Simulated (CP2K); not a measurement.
# C2H2BClO (SMILES C#CB(O)Cl) at AM1

Aim: the vertical electron affinity of C2H2BClO at AM1, from 2 runs. 

The results are computed with CP2K 2026.2.

1 further run of the same task is left out (it didn't finish).

### Step 1. The structure to begin with

The species is C2H2BClO (7 atoms), meant as a singlet with charge 0. As SMILES, `C#CB(O)Cl`. The shape is that of a GFN2-xTB optimisation. This is one conformer, not always the lowest.

Bond lengths: C1–C2 1.203 Å, C2–B3 1.518 Å, B3–O4 1.328 Å, B3–Cl5 1.760 Å, C1–H6 1.051 Å, O4–H7 0.958 Å. Angles: C1–C2–B3 177.7°, C2–B3–O4 121.2°, C2–B3–Cl5 118.0°, O4–B3–Cl5 120.8°, C2–C1–H6 179.6°, B3–O4–H7 118.0°.

### Step 2. Energy and gradient at AM1

Input file gas.inp:

```
&GLOBAL
  PROJECT_NAME gas
  RUN_TYPE ENERGY_FORCE
  PRINT_LEVEL MEDIUM
&END GLOBAL
&FORCE_EVAL
  METHOD QUICKSTEP
  &DFT
    &QS
      METHOD AM1
      EPS_DEFAULT 1.0E-10
      &SE
        &COULOMB
          CUTOFF [angstrom] 50
          RC_RANGE [angstrom] 0
        &END COULOMB
        &EXCHANGE
          CUTOFF [angstrom] 50
          RC_RANGE [angstrom] 0
        &END EXCHANGE
      &END SE
    &END QS
    &POISSON
      PERIODIC NONE
      POISSON_SOLVER ANALYTIC
    &END POISSON
    &SCF
      SCF_GUESS ATOMIC
      EPS_SCF 1.0E-06
      MAX_SCF 80
      ADDED_MOS 4
      &DIAGONALIZATION
        ALGORITHM STANDARD
      &END DIAGONALIZATION
      &MIXING
        METHOD DIRECT_P_MIXING
        ALPHA 0.4
      &END MIXING
    &END SCF
    &PRINT
      &MOMENTS
        PERIODIC F
        REFERENCE COM
        MAX_MOMENT 1
      &END MOMENTS
      &MO ON
        ENERGIES T
        OCCUPATION_NUMBERS T
        NDIGITS 6
        &EACH
          QS_SCF 0
        &END EACH
        ADD_LAST NUMERIC
      &END MO
      &HIRSHFELD OFF
      &END HIRSHFELD
    &END PRINT
  &END DFT
  ! atoms, cell and kinds
  &SUBSYS
    &CELL
      ABC 19 17.3 21.4
      PERIODIC NONE
    &END CELL
    &COORD
      C      8.382305     8.510090    12.413210
      C      8.829095     8.510820    11.296640
      B      9.444055     8.536010     9.908480
      O      8.819215     7.995370     8.869050
      Cl    11.015665     9.304630     9.715800
      H      7.984335     8.510760    13.386390
      H      9.248755     8.037260     8.013610
    &END COORD
  &END SUBSYS
  ! extra output
  &PRINT
    &FORCES ON
    &END FORCES
  &END PRINT
&END FORCE_EVAL
```

On the command line:

```bash
$ OMP_NUM_THREADS=1 cp2k.psmp gas.inp > gas.out
```

Standard output:

```text
CP2K| version string:                                       CP2K version 2026.2
[...]
 GLOBAL| Method name                                                        CP2K
[...]
 GLOBAL| Run type                                                   ENERGY_FORCE
[...]
                             - Atoms:                                          7
[...]
                             - Spherical basis functions:                     22
[...]
 Number of electrons:                                                         26
[...]
     1 P_Mix/Diag. 0.40E+00    0.0     0.97228243       -32.3138001567 -3.23E+01
[...]
    16 DIIS/Diag.  0.15E-06    0.0     0.00000038       -38.5085719942 -3.22E-11
  *** SCF run converged in    16 steps ***
  Core-core repulsion energy [eV]:                           1536.51346859893124
  Core Hamiltonian energy [eV]:                             -1699.70867248495006
  Two-electron integral energy [eV]:                        -1769.35266083121519
  Electronic energy [eV]:                                   -2584.38500290055754
  Total energy [eV]:                                        -1047.87153430162653
  Atomic reference energy [eV]:                              1045.50370937394223
  Heat of formation [kcal/mol]:                               -54.60334432863745
[...]
 SE_DIPOLE| Moment [Debye]          0.54834652       0.38836190       0.50729058
 SE_DIPOLE| Derivative [a.u.]       0.00000000       0.00000000       0.00000000
 ENERGY| Total FORCE_EVAL ( QS ) energy [hartree]            -38.508571994186319
 FORCES| Atomic forces [hartree/bohr]
 FORCES|   Atom     x               y               z               |f|
 FORCES|      1  6.60483402E-03  6.64245758E-06 -1.85080805E-02   1.96512830E-02
 FORCES|      2  1.46243047E-03 -1.64026916E-03 -9.62466071E-03   9.87234924E-03
 FORCES|      3  9.86413151E-03  7.01733677E-03  9.08449133E-03   1.51351276E-02
 FORCES|      4 -2.61847176E-02 -1.25299362E-02  4.45617880E-03   2.93682868E-02
 FORCES|      5 -1.04879929E-03 -1.55620907E-04  1.74919633E-03   2.04545487E-03
 FORCES|      6 -2.72009648E-03 -4.32574232E-05  7.33489677E-03   7.82313918E-03
 FORCES|      7  1.20222174E-02  7.34510446E-03  5.50797802E-03   1.51268666E-02
 FORCES| Sum     2.25514052E-16  4.03323208E-16  4.16333634E-17
 FORCES| Total atomic force                                       4.63960704E-16
[...]
```

Run time: 0.22 s. Hardware: 1 thread of Arm Neoverse V2, shared host.

### Step 3. The doublet anion at the same level

Input file run.inp:

```
&GLOBAL
 PROJECT run
 RUN_TYPE ENERGY_FORCE
 PRINT_LEVEL MEDIUM
&END GLOBAL

&FORCE_EVAL
 METHOD QS
 &DFT
  CHARGE -1
  MULTIPLICITY 2
  LSD T
  &QS
   METHOD AM1
   EPS_DEFAULT 1.0E-10
   &SE
    &COULOMB
     CUTOFF [angstrom] 50
     RC_RANGE [angstrom] 0
    &END COULOMB
    &EXCHANGE
     CUTOFF [angstrom] 50
     RC_RANGE [angstrom] 0
    &END EXCHANGE
   &END SE
  &END QS
  &POISSON
   PERIODIC NONE
   POISSON_SOLVER ANALYTIC
  &END POISSON
  &SCF
   SCF_GUESS ATOMIC
   EPS_SCF 1.0E-06
   MAX_SCF 80
   &DIAGONALIZATION
    ALGORITHM STANDARD
   &END DIAGONALIZATION
   &MIXING
    METHOD DIRECT_P_MIXING
    ALPHA 0.4
   &END MIXING
  &END SCF
  &PRINT
   &MOMENTS
    PERIODIC F
    REFERENCE COM
    MAX_MOMENT 1
   &END MOMENTS
   &MO ON
    ENERGIES T
    OCCUPATION_NUMBERS T
    NDIGITS 6
    &EACH
     QS_SCF 0
    &END EACH
    ADD_LAST NUMERIC
   &END MO
   &HIRSHFELD OFF
   &END HIRSHFELD
  &END PRINT
 &END DFT
 &SUBSYS
  &CELL
   ABC [angstrom] 19 17.3 21.4
   PERIODIC NONE
  &END CELL
  &COORD
   C      8.382305     8.510090    12.413210
   C      8.829095     8.510820    11.296640
   B      9.444055     8.536010     9.908480
   O      8.819215     7.995370     8.869050
   Cl    11.015665     9.304630     9.715800
   H      7.984335     8.510760    13.386390
   H      9.248755     8.037260     8.013610
  &END COORD
 &END SUBSYS
 &PRINT
  &FORCES ON
  &END FORCES
 &END PRINT
&END FORCE_EVAL
```

On the command line:

```bash
$ OMP_NUM_THREADS=1 cp2k.psmp -i run.inp > run.out 2>&1
```

Standard output:

```text
CP2K| version string:                                       CP2K version 2026.2
[...]
 GLOBAL| Method name                                                        CP2K
[...]
 GLOBAL| Run type                                                   ENERGY_FORCE
[...]
                             - Atoms:                                          7
[...]
                             - Spherical basis functions:                     22
[...]
 Number of electrons:                                                         14
[...]
     1 P_Mix/Diag. 0.40E+00    0.0     0.50286998       -32.5958578254 -3.26E+01
[...]
    32 DIIS/Diag.  0.17E-06    0.0     0.00000050       -38.4986819282 -2.44E-12
  *** SCF run converged in    32 steps ***
  Core-core repulsion energy [eV]:                           1536.51346859893124
  Core Hamiltonian energy [eV]:                             -1744.50929942427047
  Two-electron integral energy [eV]:                        -1679.21316218690276
  Electronic energy [eV]:                                   -2584.11588051772196
  Total energy [eV]:                                        -1047.60241191879095
  Atomic reference energy [eV]:                              1045.50370937394223
  Heat of formation [kcal/mol]:                               -48.39723425491544
[...]
 SE_DIPOLE| Moment [Debye]         -0.03303493       0.24287675       1.26514593
 SE_DIPOLE| Derivative [a.u.]       0.00000000       0.00000000       0.00000000
 ENERGY| Total FORCE_EVAL ( QS ) energy [hartree]            -38.498681928167017
 FORCES| Atomic forces [hartree/bohr]
 FORCES|   Atom     x               y               z               |f|
 FORCES|      1 -2.05400055E-03  2.83923904E-04  4.56598123E-03   5.01474981E-03
 FORCES|      2 -2.45332655E-02 -8.68867909E-03  1.94772733E-02   3.25075135E-02
 FORCES|      3  1.76881118E-02  8.04378425E-03 -4.52031047E-03   1.99500620E-02
 FORCES|      4 -4.94244052E-02 -3.16718484E-02 -2.98477627E-02   6.58541323E-02
 FORCES|      5  4.76341319E-02  2.34950537E-02 -5.12593018E-03   5.33601277E-02
 FORCES|      6  4.18279641E-04  9.63191090E-04  4.55886825E-03   4.67824482E-03
 FORCES|      7  1.02711478E-02  7.57457458E-03  1.08918806E-02   1.67780726E-02
 FORCES| Sum    -2.08166817E-16 -2.23779328E-16  6.38378239E-16
 FORCES| Total atomic force                                       7.07769304E-16
[...]
```

Run time: 0.26 s. Hardware: 1 thread of Arm Neoverse V2, shared host.

### Step 4. Summary of results

At AM1:

| quantity | value |
| --- | --- |
| singlet C2H2BClO: total energy | -38.50857 Eh |
| singlet C2H2BClO: dipole moment | 0.84 D |
| singlet C2H2BClO: HOMO energy | -11.38 eV |
| singlet C2H2BClO: LUMO energy | 0.77 eV |
| singlet C2H2BClO: HOMO–LUMO gap | 12.14 eV |
| singlet C2H2BClO: heat of formation at this unrelaxed shape | -54.6 kcal/mol |
| singlet C2H2BClO: largest force on an atom | 1.510 eV/Å |
| doublet anion: total energy | -38.49868 Eh |
| doublet anion: HOMO energy (highest over α and β) | -0.26 eV |
| doublet anion: heat of formation at this unrelaxed shape | -48.4 kcal/mol |
| doublet anion: largest force on an atom | 3.386 eV/Å |
| vertical electron affinity (to the doublet anion) | -0.269 eV |

**Reading.** The anion lies 0.27 eV (6.2 kcal/mol) above the neutral: the electron isn't bound at this level. The largest force (singlet C2H2BClO) is 1.51 eV/Å: the shape isn't a stationary point for this species at this level.
